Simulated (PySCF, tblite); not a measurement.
# C₄H₉BN₂Si: geometry, infrared bands and NMR shifts

Wanted: the infrared bands and NMR shifts of C₄H₉BN₂Si (`B1N[C@@H]2C=C[SiH2]N1C2`), by calculation.

Programs: tblite 0.8.0 and PySCF 2.14.0, with density-fitted response routines of our own. Each step states its level of theory. These are calculated values for one molecule in the gas phase, unless marked as measured. Atoms are numbered from 0 throughout.

**1. The starting structure**

17 atoms, charge 0, multiplicity 1; geometry from: force field or distance geometry start.

Bonds of the start (Å): B0–N1 1.51, N1–C2 1.45, C2–C3 1.47, C3–C4 1.34, C4–Si5 1.86, Si5–N6 1.79, N6–C7 1.46, N6–B0 1.53, C7–C2 1.49, B0–H8 1.20, N1–H9 1.05, C2–H10 1.13, C3–H11 1.11, C4–H12 1.09, Si5–H13 1.47, Si5–H14 1.48, C7–H15 1.08, C7–H16 1.12.

**2. Relaxing the molecule with GFN2-xTB**

Job settings and geometry (Å):

```
{"job": {"kind": "relax", "xc": "GFN2-xTB", "basis": "xTB"}, "charge": 0, "multiplicity": 1}
B     -1.425100     0.617700     1.022500
N     -0.970900    -0.821300     1.090900
C     -0.361300    -1.147300    -0.178900
C      1.110900    -1.162700    -0.126800
C      1.810200    -0.027900     0.010500
Si     0.867400     1.579700    -0.035100
N     -0.845800     1.143100    -0.286900
C     -0.948700    -0.095200    -1.062100
H     -2.555600     0.884600     1.306300
H     -0.341200    -1.010200     1.909000
H     -0.717000    -2.167500    -0.503100
H      1.630500    -2.142800    -0.169600
H      2.893700    -0.034400     0.129300
H      1.422800     2.371600    -1.147300
H      0.991200     2.303800     1.245800
H     -0.514300    -0.022600    -2.047000
H     -2.053700    -0.256700    -1.167400
```

Launch:

```
> OMP_NUM_THREADS=1 python probes_run.py task.json out
```

The driver reads the jobs from task.json and runs them one after another.

The program printed:

```text
step      E/eV     max force
  0    -597.31238    2.631
  1    -597.60056    1.709
  2    -597.70152    0.895
  3    -597.76742    0.808
  4    -597.81961    0.622
  5    -597.86816    0.726
  6    -597.91561    0.978
  7    -597.98142    1.065
  8    -598.08019    0.979
  9    -598.18984    1.133
 10    -598.30612    0.780
 11    -598.38076    0.673
 12    -598.42581    0.680
 13    -598.45611    1.287
 14    -598.48822    0.512
 15    -598.50760    0.316
 16    -598.52085    0.243
 17    -598.52963    0.258
 18    -598.54417    0.274
 19    -598.55242    0.215
 20    -598.55769    0.174
 21    -598.56136    0.162
 22    -598.56505    0.159
 23    -598.56900    0.159
 24    -598.57297    0.140
 25    -598.57617    0.121
 26    -598.57878    0.118
 27    -598.58131    0.113
 28    -598.58416    0.109
 29    -598.58709    0.132
 30    -598.58951    0.115
 31    -598.59126    0.099
 32    -598.59270    0.090
 33    -598.59412    0.087
 34    -598.59556    0.084
 35    -598.59694    0.086
 36    -598.59827    0.093
 37    -598.59969    0.094
 38    -598.60114    0.091
 39    -598.60234    0.068
 40    -598.60318    0.077
 41    -598.60384    0.078
 42    -598.60457    0.069
 43    -598.60534    0.072
 44    -598.60594    0.076
 45    -598.60637    0.058
 46    -598.60672    0.048
 47    -598.60699    0.047
 48    -598.60722    0.046
 49    -598.60743    0.038
 50    -598.60765    0.035
 51    -598.60787    0.033
 52    -598.60804    0.028
 53    -598.60814    0.022
 54    -598.60822    0.020
 55    -598.60831    0.028
 56    -598.60840    0.026
 57    -598.60846    0.018
 58    -598.60850    0.017
 59    -598.60853    0.014
 60    -598.60856    0.013
 61    -598.60858    0.010
```

Step by step: (not every step is listed)

```csv
step,energy from step 0 (eV),largest force (eV/Å)
0,0.0000,2.6310
1,-0.2882,1.7087
2,-0.3891,0.8953
3,-0.4550,0.8081
4,-0.5072,0.6221
5,-0.5558,0.7263
6,-0.6032,0.9785
7,-0.6690,1.0650
8,-0.7678,0.9789
12,-1.1134,0.6799
16,-1.2085,0.2433
20,-1.2453,0.1736
24,-1.2606,0.1395
28,-1.2718,0.1087
32,-1.2803,0.0895
36,-1.2859,0.0930
40,-1.2908,0.0770
44,-1.2936,0.0756
48,-1.2948,0.0464
52,-1.2957,0.0276
56,-1.2960,0.0262
57,-1.2961,0.0177
58,-1.2961,0.0171
59,-1.2962,0.0140
60,-1.2962,0.0132
61,-1.2962,0.0099
```

Distances of close pairs at the start and the end, largest changes first:

```csv
bond,before (Å),after (Å),change (Å)
B0–N1,1.511,1.393,-0.118
B0–N6,1.525,1.466,-0.060
Si5–N6,1.786,1.739,-0.046
N1–H9,1.050,1.005,-0.044
C2–C3,1.473,1.514,+0.040
C2–H10,1.128,1.095,-0.033
C2–C7,1.494,1.527,+0.033
B0–H8,1.196,1.163,-0.033
```

The final coordinates are the input of the step that follows.

**3. Vibrational analysis with GFN2-xTB**

Job settings and geometry (Å):

```
{"job": {"kind": "ir", "xc": "GFN2-xTB", "basis": "xTB"}, "charge": 0, "multiplicity": 1}
B     -1.315738     0.519956     1.059855
N     -1.076982    -0.851663     1.031165
C     -0.373163    -1.208658    -0.205753
C      1.126415    -1.116893    -0.022615
C      1.776055     0.043964     0.014617
Si     0.785606     1.653686    -0.134959
N     -0.856234     1.084814    -0.211948
C     -0.865354    -0.078489    -1.106901
H     -1.761835     1.122708     1.948620
H     -1.170639    -1.552108     1.745901
H     -0.664659    -2.202916    -0.558945
H      1.647961    -2.061857     0.091749
H      2.850619     0.030965     0.143157
H      1.040848     2.316898    -1.419254
H      0.988896     2.511873     1.028301
H     -0.242475     0.065964    -1.989549
H     -1.896317    -0.266214    -1.423352
```

The program printed:

```text
mode    cm-1     km/mol
  1     159.3      2.70
  2     224.3      1.34
  3     293.1      7.48
  4     345.9      2.88
  5     379.2      2.31
  6     414.4      3.25
  7     495.2     86.42
  8     538.8     27.58
  9     544.4     52.83
 10     568.0     28.69
 11     643.6     32.92
 12     684.7     69.73
 13     713.6     51.63
 14     733.8     67.17
 15     744.7     64.84
 16     757.9    184.05
 17     783.0    127.07
 18     826.7    157.35
 19     882.2      3.49
 20     908.0     17.24
 21     935.5      0.40
 22     994.6     10.44
 23    1019.8     21.39
 24    1036.3     55.40
 25    1080.6     14.40
 26    1095.4     86.38
 27    1162.3     25.20
 28    1173.7     14.15
 29    1211.1     67.06
 30    1214.1     80.66
 31    1284.4     18.05
 32    1297.5     11.25
 33    1331.7      1.13
 34    1364.8    121.65
 35    1489.0      0.72
 36    1646.3     17.53
 37    2224.3    360.00
 38    2290.6    326.41
 39    2698.2    169.68
 40    2921.2     35.14
 41    2930.2    100.59
 42    2979.8     55.88
 43    3001.0     71.58
 44    3039.8     67.95
 45    3496.7      2.32
```

Which atoms move in the most intense modes:

```csv
cm⁻¹,km/mol,atoms
758,184.1,"H13 37 %, H14 32 %"
783,127.1,"H8 21 %, N1 12 %, Si5 10 %, N6 10 %"
827,157.3,"C7 14 %, Si5 13 %, C4 12 %, N1 11 %"
1365,121.7,"N1 41 %, B0 27 %, H9 13 %, H10 11 %"
2224,360.0,H13 96 %
2291,326.4,H14 97 %
2698,169.7,H8 91 %
2930,100.6,"H16 68 %, H10 23 %"
```

**4. Nuclear shieldings: PBE0/pcSseg-1**

The job, as its differences from that of step 3:

```diff
@@ -1,2 +1,2 @@
-{"job": {"kind": "ir", "xc": "GFN2-xTB", "basis": "xTB"}, "charge": 0, "multiplicity": 1}
+{"job": {"kind": "nmr", "xc": "PBE0", "basis": "pcSseg-1"}, "charge": 0, "multiplicity": 1}
 B     -1.315738     0.519956     1.059855
```

With the program's defaults for keys left out, this is: GIAO PBE0/pcSseg-1 NMR shielding, non-relativistic, gas phase.

The program printed:

```text
coarse grid: 14760 points
cycle   1  E = -581.1078046132  dE =  1.289e+00  |g| = 5.095e-01  |ddm| = 3.838e+00
cycle   2  E = -581.0697122826  dE =  3.809e-02  |g| = 6.651e-01  |ddm| = 1.217e+00
cycle   3  E = -581.1698620156  dE = -1.001e-01  |g| = 8.582e-02  |ddm| = 7.643e-01
cycle   4  E = -581.1711356347  dE = -1.274e-03  |g| = 3.569e-02  |ddm| = 9.398e-02
cycle   5  E = -581.1714063728  dE = -2.707e-04  |g| = 1.173e-02  |ddm| = 4.382e-02
cycle   6  E = -581.1714343173  dE = -2.794e-05  |g| = 3.995e-03  |ddm| = 1.307e-02
cycle   7  E = -581.1714378904  dE = -3.573e-06  |g| = 6.423e-04  |ddm| = 3.619e-03
final grid: 138304 points
cycle   8  E = -581.2144714303  dE = -4.157e-05  |g| = 8.260e-03  |ddm| = 3.688e-02
cycle   9  E = -581.2144611555  dE =  1.027e-05  |g| = 1.066e-02  |ddm| = 1.956e-02
cycle  10  E = -581.2144885874  dE = -2.743e-05  |g| = 7.720e-04  |ddm| = 1.125e-02
cycle  11  E = -581.2144886914  dE = -1.040e-07  |g| = 3.563e-04  |ddm| = 9.019e-04
cycle  12  E = -581.2144887192  dE = -2.788e-08  |g| = 6.447e-05  |ddm| = 3.636e-04
cycle  13  E = -581.2144887198  dE = -5.739e-10  |g| = 4.341e-05  |ddm| = 9.127e-05
cycle  14  E = -581.2144887203  dE = -4.773e-10  |g| = 6.785e-06  |ddm| = 4.199e-05
converged SCF energy = -581.2144887203

GIAO shielding tensors (ppm)
atom      isotropic    diamagn.    paramagn.     s11        s22        s33       span
  0 B       66.673     198.145    -131.472     44.511     50.955    104.552     60.041
  1 N      127.295     323.630    -196.334     33.598    170.192    178.096    144.498
  2 C      131.673     249.435    -117.763    113.931    126.989    154.098     40.167
  3 C       21.766     252.520    -230.754   -112.086     27.097    150.288    262.374
  4 C       56.484     260.399    -203.915    -60.351     60.043    169.760    230.111
  5 Si     398.675     879.815    -481.139    373.752    381.152    441.123     67.370
  6 N      204.407     325.391    -120.984    163.907    209.158    240.156     76.249
  7 C      123.839     248.061    -124.222    103.238    131.477    136.802     33.564
  8 H       27.032      30.744      -3.712     25.615     26.214     29.266      3.652
  9 H       26.788      33.062      -6.274     22.356     25.027     32.981     10.625
 10 H       28.493      32.206      -3.713     24.866     26.495     34.118      9.252
 11 H       24.212      31.214      -7.001     22.738     23.192     26.707      3.970
 12 H       26.015      30.020      -4.005     24.917     25.539     27.590      2.674
 13 H       26.554      28.503      -1.950     23.255     24.554     31.852      8.597
 14 H       26.929      28.784      -1.855     23.740     24.918     32.129      8.389
 15 H       28.283      31.564      -3.281     25.277     26.753     32.820      7.543
 16 H       28.011      30.536      -2.526     23.281     26.403     34.348     11.066
```

Wall time 32 s (1 thread of Arm Neoverse V2, shared host); peak memory 0.89 GiB.

The references, computed at this level on geometries of the same kind, shield at (ppm): ¹H TMS 31.72, ¹³C TMS 186.9, ²⁹Si TMS 349.2, ¹⁵N NH3 267.7, ¹¹B BF3·OEt2 100.1. Their shielding less the atom's gives the shift. The references are single molecules in the gas phase, so shifts against H2O, NH3, PH3, H3PO4 or CFCl3 are not on the usual liquid scales and can be off by tens of ppm.

```csv
atoms,environment,σ (ppm),δ (ppm),δ scaled to CDCl3
C3,alkene CH,21.8,165.2,159.3
C4,alkene CH,56.5,130.4,125.4
C7,sp3 CH2 bonded to N,123.8,63.1,59.7
C2,allylic sp3 CH bonded to N,131.7,55.3,52.0
H11,hydrogen on an alkene CH,24.21,7.50,7.18
H12,hydrogen on an alkene CH,26.02,5.70,5.48
H13,"hydrogen on a silicon bonded to C, N, in a 6-membered ring",26.55,5.16,–
H9,"hydrogen on a nitrogen bonded to C, B, in a 5-membered ring",26.79,4.93,–
H14,"hydrogen on a silicon bonded to C, N, in a 6-membered ring",26.93,4.79,–
H8,"hydrogen on a boron bonded to 2 N, in a 5-membered ring",27.03,4.69,–
H16,hydrogen on an sp3 CH2 bonded to N,28.01,3.71,3.60
H15,hydrogen on an sp3 CH2 bonded to N,28.28,3.43,3.34
H10,hydrogen on an allylic sp3 CH bonded to N,28.49,3.22,3.14
B0,"boron bonded to 2 N, H, in a 5-membered ring",66.7,33.4,–
N1,"nitrogen bonded to C, B, H, in a 5-membered ring",127.3,140.4,–
N6,"nitrogen bonded to C, B, Si, in a 5-membered ring",204.4,63.3,–
Si5,"silicon bonded to C, N, 2 H, in a 6-membered ring",398.7,-49.5,–
```

The scaled column applies a straight-line fit of computed shieldings to shifts measured in CDCl3 (root-mean-square error 0.16 ppm for H, 1.9 ppm for C).

Charges from the same density, by scheme (e):

```csv
atoms,Mulliken,IAO,Hirshfeld,ESP fit
B0,0.42,0.16,0.14,0.40
N1,-0.46,-0.41,-0.18,-0.61
C2,-0.14,-0.03,0.02,0.31
C3,-0.04,-0.14,-0.04,-0.20
C4,-0.41,-0.45,-0.15,-0.34
Si5,0.76,0.88,0.37,0.48
N6,-0.72,-0.60,-0.26,-0.47
C7,0.01,-0.15,-0.03,-0.36
```

Mayer bond orders: B0–N1 1.23, N1–C2 0.93, C2–C3 0.99, C3–C4 1.93, C4–Si5 0.85, Si5–N6 0.93, N6–C7 0.93, N6–B0 1.00, C7–C2 1.02.

Ring of atoms B0, N1, C2, N6, C7: NICS(0) -2.8, NICS(1) -1.3, NICS(1)zz -3.8 ppm (means of both faces; NICS(1) differs between them: -2.5 and -0.1).

Ring of atoms C2, C3, C4, Si5, N6, C7: NICS(0) 1.1, NICS(1) -1.2, NICS(1)zz 4.0 ppm (means of both faces).

**5. Summary of results**

| quantity | value |
| --- | --- |
| strongest single infrared mode (GFN2-xTB) | 2224 cm⁻¹, 360 km/mol |
| zero-point energy (GFN2-xTB) | 80.9 kcal/mol |
| ¹³C shifts against TMS (PBE0/pcSseg-1) | 165.2, 130.4, 63.1, 55.3 ppm |
| ¹H shifts against TMS (PBE0/pcSseg-1) | 7.50, 5.70, 5.16, 4.93, 4.79, 4.69, 3.71, 3.43, 3.22 ppm |
| ¹¹B shifts against BF3·OEt2 (PBE0/pcSseg-1) | 33.4 ppm |
| ¹⁵N shifts against NH3 (PBE0/pcSseg-1) | 140.4, 63.3 ppm |
| ²⁹Si shifts against TMS (PBE0/pcSseg-1) | -49.5 ppm |

What this shows: The optimisation took 61 steps and gained 1.296 eV; among the close pairs (by a distance rule), B0–N1 changed most, from 1.511 to 1.393 Å. All 45 modes are real, so the xTB geometry is a minimum. The strongest single mode, at 2224 cm⁻¹, moves mainly H13. GFN2-xTB is a fitted tight-binding method: band positions and strengths are rough. Its intensities can rank the bands wrongly. At PBE0/pcSseg-1: Shielding is most anisotropic at C3 (span 262 ppm, paramagnetic term -231 ppm).
